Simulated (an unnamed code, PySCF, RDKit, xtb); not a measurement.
# Which structure has the formula CH5GaInN?, part 2 of 2

Task: start from the formula CH5GaInN, draw up candidate structures, narrow them down in stages, and characterise the one that lies lowest at 298.15 K.

xtb, the unnamed code and PySCF; isolated molecules. Earlier steps stand in the parts before.

### Step 10. The final energy

Each finalist gets a single point at CCSD(T)/def2-SVP + MP2/def2-TZVPP - MP2/def2-SVP.

c941b, CCSD(T)/def2-SVP:

File input.yaml:

```yaml
crystal:
  periodic: [false, false, false]
  atoms:
    - {symbol: C, position_ang: [-2.089534, 0.912267, 0.966531]}
    - {symbol: Ga, position_ang: [-4.838675, -0.335770, 1.837291]}
    - {symbol: In, position_ang: [-2.389131, -2.535991, 0.960663]}
    - {symbol: N, position_ang: [-2.693129, -0.237611, 1.671641]}
    - {symbol: H, position_ang: [-0.977644, 0.866300, 0.939977]}
    - {symbol: H, position_ang: [-2.374599, 1.894775, 1.410112]}
    - {symbol: H, position_ang: [-2.338144, -0.242641, 2.645082]}
    - {symbol: H, position_ang: [-4.498526, -2.222144, 1.539560]}
    - {symbol: H, position_ang: [-2.434338, 0.926422, -0.088282]}
basis:
  gaussian: {orbitals: def2-SVP}
correlation: {method: ccsd_t, frozen_orbitals: {"N": 1, C: 1, Ga: 9, In: 4, H: 0}}
```

Run with:

```bash
dft run input.yaml --threads 2 --pin off --max-ram 4350MiB --events-out events.jsonl --progress --plain --runs-dir runs
```

Standard output (excerpt; [...] marks lines left out):

```text
Warning: RAYON_NUM_THREADS=2 ignored (pool sized by the plan → 2); use --threads N
Functional definition: HF
  name "HF"
[...]
1209 factors; integrals over basis functions are off by at most 1.3e-3 eV
[...]
mean field -60065.56750312 eV, -2207.3688918356 hartree, gradient 5.7e-6 eV, S^2 0.000000; 1 other end points of the search recorded, 0 dependent functions left out
15 core orbitals not correlated: weight in the atoms' cores, before any rotation towards them, 1.000 or more for the frozen orbitals, at most 0.000 for the correlated occupied ones
reference -60065.56750312 eV, -2207.3688918356 hartree; 20, 20 occupied and 76, 76 virtual orbitals, 1209 factors
second order -16.29016242 eV of doubles, -0.00000000 eV of singles
cycle   1  -16.51052550 eV  change   -2.2e-1 eV  update   1.3e-1
[...]
cycle  10  -17.29148452 eV  change    2.0e-5 eV  update   2.2e-5
perturbative correction -0.61643125 eV, -0.0226534306 hartree
Total energy: -60083.47541888 eV, -2208.0269956016 hartree
```

Run time: 13 s. Hardware: 2 threads of Intel Xeon 6975P-C (Granite Rapids), shared host; peak memory 0.58 GiB.

### Step 11. c941b at MP2/def2-TZVPP

File input.yaml:

```yaml
crystal:
  periodic: [false, false, false]
  atoms:
    - symbol: C
      position_ang: [-2.089534, 0.912267, 0.966531]
    - symbol: Ga
      position_ang: [-4.838675, -0.335770, 1.837291]
    - symbol: In
      position_ang: [-2.389131, -2.535991, 0.960663]
    - symbol: N
      position_ang: [-2.693129, -0.237611, 1.671641]
    - symbol: H
      position_ang: [-0.977644, 0.866300, 0.939977]
    - symbol: H
      position_ang: [-2.374599, 1.894775, 1.410112]
    - symbol: H
      position_ang: [-2.338144, -0.242641, 2.645082]
    - symbol: H
      position_ang: [-4.498526, -2.222144, 1.539560]
    - symbol: H
      position_ang: [-2.434338, 0.926422, -0.088282]
basis:
  gaussian:
    orbitals: def2-TZVPP
correlation:
  method: mp2
  frozen_orbitals: {"N": 1, C: 1, Ga: 9, In: 4, H: 0}
```

Run with:

```bash
dft run input.yaml --threads 2 --pin off --max-ram 4350MiB --events-out events.jsonl --progress --plain --runs-dir runs
```

Standard output (excerpt; [...] marks lines left out):

```text
Warning: RAYON_NUM_THREADS=2 ignored (pool sized by the plan → 2); use --threads N
[... 2 set-up lines as earlier in the session ...]
[...]
1574 factors; integrals over basis functions are off by at most 1.2e-3 eV
[...]
mean field -60075.33959544 eV, -2207.7280096047 hartree, gradient 8.1e-6 eV, S^2 0.000000; 3 other end points of the search recorded, 0 dependent functions left out
15 core orbitals not correlated: weight in the atoms' cores, before any rotation towards them, 1.000 or more for the frozen orbitals, at most 0.000 for the correlated occupied ones
reference -60075.33959544 eV, -2207.7280096047 hartree; 20, 20 occupied and 195, 195 virtual orbitals, 1574 factors
second order -24.23647365 eV of doubles, -0.00000000 eV of singles
Total energy: -60099.57606909 eV, -2208.6186835833 hartree
```

It took 9.6 s on 2 threads of Intel Xeon 6975P-C (Granite Rapids), shared host; peak memory 0.7 GiB.

### Step 12. c274a at CCSD(T)/def2-SVP

File input.yaml:

```yaml
basis:
  gaussian: {orbitals: def2-SVP}
crystal:
  periodic: [false, false, false]
  atoms:
    - {symbol: C, position_ang: [-0.437315, 0.434332, 0.026233]}
    - {symbol: Ga, position_ang: [-2.874657, 1.240889, 1.395410]}
    - {symbol: In, position_ang: [-3.005113, 0.750383, -1.963091]}
    - {symbol: N, position_ang: [-1.865903, 0.765180, -0.082803]}
    - {symbol: H, position_ang: [-0.055420, 0.504129, 1.070062]}
    - {symbol: H, position_ang: [0.199896, 1.112531, -0.588557]}
    - {symbol: H, position_ang: [-2.218491, 1.304405, 2.830571]}
    - {symbol: H, position_ang: [-4.391394, 1.555983, 1.045928]}
    - {symbol: H, position_ang: [-0.217714, -0.602544, -0.321084]}
correlation: {method: ccsd_t, frozen_orbitals: {"N": 1, C: 1, Ga: 9, In: 4, H: 0}}
```

Run with:

```bash
dft run input.yaml --threads 2 --pin off --max-ram 4350MiB --events-out events.jsonl --progress --plain --runs-dir runs
```

Standard output (excerpt; [...] marks lines left out):

```text
Warning: RAYON_NUM_THREADS=2 ignored (pool sized by the plan → 2); use --threads N
[... 2 set-up lines as earlier in the session ...]
[...]
1210 factors; integrals over basis functions are off by at most 1.3e-3 eV
[...]
mean field -60065.59278970 eV, -2207.3698211004 hartree, gradient 1.6e-6 eV, S^2 0.000000; 0 other end points of the search recorded, 0 dependent functions left out
15 core orbitals not correlated: weight in the atoms' cores, before any rotation towards them, 1.000 or more for the frozen orbitals, at most 0.000 for the correlated occupied ones
reference -60065.59278970 eV, -2207.3698211004 hartree; 20, 20 occupied and 76, 76 virtual orbitals, 1210 factors
second order -16.58960117 eV of doubles, -0.00000000 eV of singles
cycle   1  -16.49198728 eV  change    9.8e-2 eV  update   1.4e-1
[...]
cycle  10  -17.34877741 eV  change    8.3e-6 eV  update   1.9e-5
perturbative correction -0.65049785 eV, -0.0239053550 hartree
Total energy: -60083.59206495 eV, -2208.0312822656 hartree
```

It took 11 s on 2 threads of Intel Xeon 6975P-C (Granite Rapids), shared host; peak memory 0.58 GiB.

For c038 the log finds that unrestricted Hartree-Fock orbitals lie lower, a sign to watch the closed-shell reference there.

### Step 13. The ranking

Energies in kcal/mol from c274a; G adds the thermal terms to the CCSD(T)/def2-SVP + MP2/def2-TZVPP - MP2/def2-SVP energy.

| label | SMILES | spin | BLYP-D3(BJ)/def2-SVP | HF/def2-SVP | MP2/def2-SVP | CCSD(T)/def2-SVP + MP2/def2-TZVPP - MP2/def2-SVP | G | share at equilibrium | T1 |
| --- | --- | --- | --- | --- | --- | --- | --- | --- | --- |
| c274a | [CH3][N]([GaH2])[In] ‡ | singlet | 0.0 | 0.0 | 0.0 | 0.0 | 0.0 | 100.0 % | 0.017 |
| c941b | [CH3][NH]1[Ga][H][In]1 ‡ | singlet | -7.6 | 0.6 | 7.5 | 3.3 | 5.2 | < 0.1 % | 0.013 |
| c038 | [CH3][NH]1[GaH][In]1 ‡ | singlet | 3.8 | 7.9 | 13.9 | 10.8 | 12.6 | < 0.1 % | 0.013 |

‡ marks the bonded skeleton alone, with all bonds drawn single: no Lewis structure was assigned that passes a check against the bond lengths.

Lowest found: c274a, `[CH3][N]([GaH2])[In]` ‡, a singlet of point group Cs. Bond lengths: C1–N4 1.470 Å, Ga2–N4 1.852 Å, In3–N4 2.199 Å, C1–H5 1.114 Å, C1–H6 1.115 Å, Ga2–H7 1.579 Å, Ga2–H8 1.588 Å, C1–H9 1.115 Å. Some angles: C1–N4–Ga2 121.9°, C1–N4–In3 124.4°, Ga2–N4–In3 113.7°, N4–C1–H5 112.9°, N4–C1–H6 112.2°, N4–C1–H9 112.2°, N4–Ga2–H7 120.6°, N4–Ga2–H8 113.3°, H5–C1–H6 106.4°, H5–C1–H9 106.4°.

```xyz
9

C    -0.4373    0.4343    0.0262
Ga   -2.8747    1.2409    1.3954
In   -3.0051    0.7504   -1.9631
N    -1.8659    0.7652   -0.0828
H    -0.0554    0.5041    1.0701
H     0.1999    1.1125   -0.5886
H    -2.2185    1.3044    2.8306
H    -4.3914    1.5560    1.0459
H    -0.2177   -0.6025   -0.3211
```

‡ marks the bonded skeleton alone, with all bonds drawn single: no Lewis structure was assigned that passes a check against the bond lengths.

### Step 14. Density, orbitals and dipole (PBE0/def2-TZVPD)

File input.yaml:

```yaml
crystal:
  periodic: [false, false, false]
  atoms:
    - {symbol: C, position_ang: [-0.437315, 0.434332, 0.026233]}
    - {symbol: Ga, position_ang: [-2.874657, 1.240889, 1.395410]}
    - {symbol: In, position_ang: [-3.005113, 0.750383, -1.963091]}
    - {symbol: "N", position_ang: [-1.865903, 0.765180, -0.082803]}
    - {symbol: H, position_ang: [-0.055420, 0.504129, 1.070062]}
    - {symbol: H, position_ang: [0.199896, 1.112531, -0.588557]}
    - {symbol: H, position_ang: [-2.218491, 1.304405, 2.830571]}
    - {symbol: H, position_ang: [-4.391394, 1.555983, 1.045928]}
    - {symbol: H, position_ang: [-0.217714, -0.602544, -0.321084]}
basis:
  gaussian: {orbitals: def2-TZVPD}
hamiltonian: {xc: pbe0}
output: {forces: true, orbitals: {seedname: orbitals}}
```

Run with:

```bash
dft run input.yaml --threads 2 --pin off --max-ram 4350MiB --events-out events.jsonl --progress --plain --runs-dir runs
```

Standard output (excerpt; [...] marks lines left out):

```text
Warning: RAYON_NUM_THREADS=2 ignored (pool sized by the plan → 2); use --threads N
Functional definition: PBE0
  name "PBE0"
[...]
1545 factors; their error is unknown
[...]
mean field -60151.68749284 eV, -2210.5337430836 hartree, gradient 5.7e-5 eV, S^2 0.000000; 0 other end points of the search recorded, 0 dependent functions left out
[...]
reference -60151.68753804 eV, -2210.5337447448 hartree; 35, 35 occupied and 194, 194 virtual orbitals, 1545 factors
[...]
Atom 4 at    -0.055420     0.504129     1.070062 Å, force    -0.208573    -0.023152    -0.474239 eV/Å
Atom 5 at     0.199896     1.112531    -0.588557 Å, force    -0.324054    -0.297099     0.298251 eV/Å
Atom 6 at    -2.218491     1.304405     2.830571 Å, force    -0.106381     0.000869    -0.160930 eV/Å
Atom 7 at    -4.391394     1.555983     1.045928 Å, force     0.159273    -0.031161     0.049605 eV/Å
Atom 8 at    -0.217714    -0.602544    -0.321084 Å, force    -0.134222     0.482820     0.176618 eV/Å
Dipole moment:     0.030423    -0.060533    -0.341689 e Å
```

Run time: 7.5 s. Hardware: 2 threads of Intel Xeon 6975P-C (Granite Rapids), shared host; peak memory 0.75 GiB.

### Step 15. Frequencies after a tight-binding relaxation (GFN2-xTB)

File start.xyz:

```xyz
9
c274a
C     -0.437315     0.434332     0.026233
Ga    -2.874657     1.240889     1.395410
In    -3.005113     0.750383    -1.963091
N     -1.865903     0.765180    -0.082803
H     -0.055420     0.504129     1.070062
H      0.199896     1.112531    -0.588557
H     -2.218491     1.304405     2.830571
H     -4.391394     1.555983     1.045928
H     -0.217714    -0.602544    -0.321084
```

Run with:

```bash
xtb start.xyz --gfn 2 --ohess tight
```

Standard output (excerpt; [...] marks lines left out):

```text
[...]
         ::                     SUMMARY                     ::
         :::::::::::::::::::::::::::::::::::::::::::::::::::::
         :: total energy             -10.024230374263 Eh    ::
         :: gradient norm              0.000163005732 Eh/a0 ::
         :: HOMO-LUMO gap              3.383148013580 eV    ::
         ::.................................................::
         :: SCC energy               -10.095303968423 Eh    ::
         :: -> isotropic ES            0.045419146276 Eh    ::
         :: -> anisotropic ES          0.004649125447 Eh    ::
         :: -> anisotropic XC          0.005553031570 Eh    ::
         :: -> dispersion             -0.006505277465 Eh    ::
         :: repulsion energy           0.071073594160 Eh    ::
         :: add. restraining           0.000000000000 Eh    ::
         :: total charge               0.000000000000 e     ::
         :::::::::::::::::::::::::::::::::::::::::::::::::::::
[...]
          | TOTAL ENERGY              -10.024230374263 Eh   |
          | TOTAL ENTHALPY             -9.965280970953 Eh   |
          | TOTAL FREE ENERGY         -10.008192568254 Eh   |
          | GRADIENT NORM               0.000162999479 Eh/α |
[...]
```

### Step 16. Electronic excitations (TD-CAM-B3LYP/def2-SVPD)

An in-house driver calls PySCF's response routines at TD-CAM-B3LYP/def2-SVPD; it has no typed input.

Standard output:

```text
coarse grid: 38168 points
cycle   1  E = -2208.5390980250  dE = -1.973e+01  |g| = 2.392e+00  |ddm| = 1.488e+01
cycle   2  E = -2154.1925061854  dE =  5.435e+01  |g| = 7.397e+00  |ddm| = 1.955e+01
cycle   3  E = -2209.9535453184  dE = -5.576e+01  |g| = 1.315e+00  |ddm| = 1.807e+01
cycle   4  E = -2210.4405371920  dE = -4.870e-01  |g| = 9.173e-01  |ddm| = 3.370e+00
cycle   5  E = -2210.5476966891  dE = -1.072e-01  |g| = 3.926e-01  |ddm| = 9.862e-01
cycle   6  E = -2210.5870895641  dE = -3.939e-02  |g| = 1.887e-01  |ddm| = 4.675e-01
cycle   7  E = -2210.5958068823  dE = -8.717e-03  |g| = 2.498e-02  |ddm| = 2.270e-01
cycle   8  E = -2210.5960772579  dE = -2.704e-04  |g| = 8.954e-03  |ddm| = 5.592e-02
cycle   9  E = -2210.5961110670  dE = -3.381e-05  |g| = 3.284e-03  |ddm| = 1.673e-02
cycle  10  E = -2210.5961177911  dE = -6.724e-06  |g| = 9.655e-04  |ddm| = 7.146e-03
final grid: 76400 points
cycle  11  E = -2210.5961046477  dE = -8.674e-07  |g| = 6.498e-04  |ddm| = 3.269e-03
cycle  12  E = -2210.5961047052  dE = -5.754e-08  |g| = 8.940e-04  |ddm| = 1.801e-03
cycle  13  E = -2210.5961048877  dE = -1.826e-07  |g| = 1.927e-04  |ddm| = 8.992e-04
cycle  14  E = -2210.5961049043  dE = -1.651e-08  |g| = 7.963e-05  |ddm| = 3.012e-04
cycle  15  E = -2210.5961049115  dE = -7.251e-09  |g| = 3.393e-05  |ddm| = 3.009e-04
cycle  16  E = -2210.5961049118  dE = -2.792e-10  |g| = 5.865e-06  |ddm| = 5.429e-05
converged SCF energy = -2210.5961049118

Static polarisability (au): isotropic 100.245, principal 75.728 99.988 125.018

Singlet excitations
state   eV       nm        f      main configurations
  1   3.7165    333.6   0.00015   H-1->L 0.97
  2   3.7610    329.7   0.05361   H->L 0.96
  3   3.8893    318.8   0.07275   H->L+1 0.96
  4   4.1894    295.9   0.05615   H-1->L+1 0.94
  5   4.6443    267.0   0.00197   H->L+2 0.93
  6   4.9492    250.5   0.13287   H-1->L+2 0.91
  7   5.5354    224.0   0.03266   H-1->L+4 0.84, H-1->L+5 0.10
  8   5.8769    211.0   0.34982   H->L+4 0.81, H->L+5 0.09

Triplet excitations (Tamm-Dancoff, eV): 2.9078 3.0663 3.4504
```

The roots found:

| excited state | energy (eV) | strength |
| --- | --- | --- |
| 1 | 3.716 | 0.0001 |
| 2 | 3.761 | 0.0536 |
| 3 | 3.889 | 0.0727 |
| 4 | 4.189 | 0.0561 |
| 5 | 4.644 | 0.0020 |
| 6 | 4.949 | 0.1329 |
| 7 | 5.535 | 0.0327 |
| 8 | 5.877 | 0.3498 |

### Step 17. The cation at the same geometry (PBE0/def2-TZVPD)

Edit input.yaml of step 14 so:

```diff
@@ -6,3 +6,3 @@
     - {symbol: In, position_ang: [-3.005113, 0.750383, -1.963091]}
-    - {symbol: "N", position_ang: [-1.865903, 0.765180, -0.082803]}
+    - {symbol: N, position_ang: [-1.865903, 0.765180, -0.082803]}
     - {symbol: H, position_ang: [-0.055420, 0.504129, 1.070062]}
@@ -14,3 +14,4 @@
   gaussian: {orbitals: def2-TZVPD}
-hamiltonian: {xc: pbe0}
-output: {forces: true, orbitals: {seedname: orbitals}}
+total_charge: 1
+hamiltonian: {xc: {name: PBE0}}
+magnetization: {spin_polarized: true, initial_magnetization: 1}
```

Run with:

```bash
dft run input.yaml --threads 2 --pin off --max-ram 4350MiB --events-out events.jsonl --progress --plain --runs-dir runs
```

Standard output (excerpt; [...] marks lines left out):

```text
Warning: RAYON_NUM_THREADS=2 ignored (pool sized by the plan → 2); use --threads N
[... 2 set-up lines as earlier in the session ...]
[...]
1545 factors; their error is unknown
[...]
mean field -60143.95235942 eV, -2210.2494821735 hartree, gradient 6.2e-6 eV, S^2 0.755538; 2 other end points of the search recorded, 0 dependent functions left out
reference -60143.95239720 eV, -2210.2494835619 hartree; 35, 34 occupied and 194, 195 virtual orbitals, 1545 factors
Total energy: -60143.95239720 eV, -2210.2494835619 hartree
```

Wall time 42 s (2 threads of Intel Xeon 6975P-C (Granite Rapids), shared host); peak memory 1.3 GiB.

Difference from the parent: 7.74 eV.

### Step 18. The anion at the same geometry (PBE0/def2-TZVPD)

Edit input.yaml of step 17 so:

```diff
@@ -6,3 +6,3 @@
     - {symbol: In, position_ang: [-3.005113, 0.750383, -1.963091]}
-    - {symbol: N, position_ang: [-1.865903, 0.765180, -0.082803]}
+    - {symbol: "N", position_ang: [-1.865903, 0.765180, -0.082803]}
     - {symbol: H, position_ang: [-0.055420, 0.504129, 1.070062]}
@@ -13,5 +13,11 @@
 basis:
-  gaussian: {orbitals: def2-TZVPD}
-total_charge: 1
-hamiltonian: {xc: {name: PBE0}}
-magnetization: {spin_polarized: true, initial_magnetization: 1}
+  gaussian:
+    orbitals: def2-TZVPD
+total_charge: -1
+magnetization:
+  spin_polarized: true
+  initial_magnetization: 1
+hamiltonian:
+  xc: {name: PBE0}
+scf:
+  lower_state_search: "off"
```

Run with:

```bash
dft run input.yaml --threads 2 --pin off --max-ram 4350MiB --events-out events.jsonl --progress --plain --runs-dir runs
```

Standard output (excerpt; [...] marks lines left out):

```text
Warning: RAYON_NUM_THREADS=2 ignored (pool sized by the plan → 2); use --threads N
[... 2 set-up lines as earlier in the session ...]
[...]
1545 factors; their error is unknown
[...]
mean field -60151.85385747 eV, -2210.5398568711 hartree, gradient 7.7e-6 eV, S^2 0.754331; 0 other end points of the search recorded, 0 dependent functions left out
reference -60151.85390525 eV, -2210.5398586271 hartree; 36, 35 occupied and 193, 194 virtual orbitals, 1545 factors
Total energy: -60151.85390525 eV, -2210.5398586271 hartree
Checks for a lower state left out: stability, starts, cluster_reference, orbital_swaps, neighbouring_geometries, increment
```

Wall time 10 s (2 threads of Intel Xeon 6975P-C (Granite Rapids), shared host); peak memory 0.84 GiB.

Parent less the species with the added electron: 0.17 eV.

### Step 19. The triplet at the same geometry (PBE0/def2-TZVPD)

Edit input.yaml of step 18 so:

```diff
@@ -15,9 +15,6 @@
     orbitals: def2-TZVPD
-total_charge: -1
 magnetization:
   spin_polarized: true
-  initial_magnetization: 1
+  initial_magnetization: 2
 hamiltonian:
   xc: {name: PBE0}
-scf:
-  lower_state_search: "off"
```

Run with:

```bash
dft run input.yaml --threads 2 --pin off --max-ram 4350MiB --events-out events.jsonl --progress --plain --runs-dir runs
```

Standard output (excerpt; [...] marks lines left out):

```text
Warning: RAYON_NUM_THREADS=2 ignored (pool sized by the plan → 2); use --threads N
[... 2 set-up lines as earlier in the session ...]
[...]
1545 factors; their error is unknown
[...]
mean field -60148.90025961 eV, -2210.4313141517 hartree, gradient 6.7e-6 eV, S^2 2.009704; 5 other end points of the search recorded, 0 dependent functions left out
reference -60148.90030771 eV, -2210.4313159194 hartree; 36, 34 occupied and 193, 195 virtual orbitals, 1545 factors
Total energy: -60148.90030771 eV, -2210.4313159194 hartree
```

Run time: 40 s. Hardware: 2 threads of Intel Xeon 6975P-C (Granite Rapids), shared host; peak memory 1.4 GiB.

It lies 2.79 eV above the singlet.

### Step 20. Outcome

This closing draws on all 2 parts.

| quantity | value |
| --- | --- |
| lowest structure found | [CH3][N]([GaH2])[In] ‡, singlet, Cs |
| next finalist | [CH3][NH]1[Ga][H][In]1 ‡, singlet, 5.2 kcal/mol higher in G |
| share at equilibrium, among the finalists | 100.0 % |
| funnel | 91 starts, 63 minima at GFN2-xTB, 8 screening runs, 5 rescued, 6 relaxed, 3 ranked |
| harmonic wavenumbers, lowest and highest (BLYP-D3(BJ)/def2-SVP) | 29 and 2948 cm⁻¹ |
| rotational constants, same geometry | 0.1518, 0.03164, 0.02631 cm⁻¹ |
| dipole moment (PBE0/def2-TZVPD) | 1.67 D |
| HOMO energy (PBE0/def2-TZVPD) | -6.22 eV |
| LUMO energy (PBE0/def2-TZVPD) | -1.56 eV |
| HOMO–LUMO gap (PBE0/def2-TZVPD) | 4.66 eV |
| lowest excitation (TD-CAM-B3LYP/def2-SVPD) | 3.72 eV (f = 0.000) |
| strongest of the states computed, same level | 5.88 eV (f = 0.350) |
| lowest triplet excitation, same level, Tamm-Dancoff | 2.91 eV |
| vertical ionisation energy | 7.74 eV |
| vertical electron affinity | 0.17 eV |
| vertical triplet less singlet | +2.79 eV |

What this shows: The lowest structure found is `[CH3][N]([GaH2])[In]` ‡. The margin of 5.2 kcal/mol over the next finalist is beyond the usual error of the last level; it says nothing of structures that weren't ranked. HF/def2-SVP and MP2/def2-SVP already put its bonding pattern lowest among the structures in one piece; BLYP-D3(BJ)/def2-SVP favours the singlet [CH3][NH]1[Ga][H][In]1 ‡. Spin-orbit coupling, which matters for elements this heavy, is left out. The search is not exhaustive (a finite list of starts, one conformer a finalist), so a lower isomer can't be ruled out. Patterns outside the rules of the enumeration were met only by chance. The lowest isomer need not be the one that is made and kept in a bottle, which depends on barriers.

‡ marks the bonded skeleton alone, with all bonds drawn single: no Lewis structure was assigned that passes a check against the bond lengths.
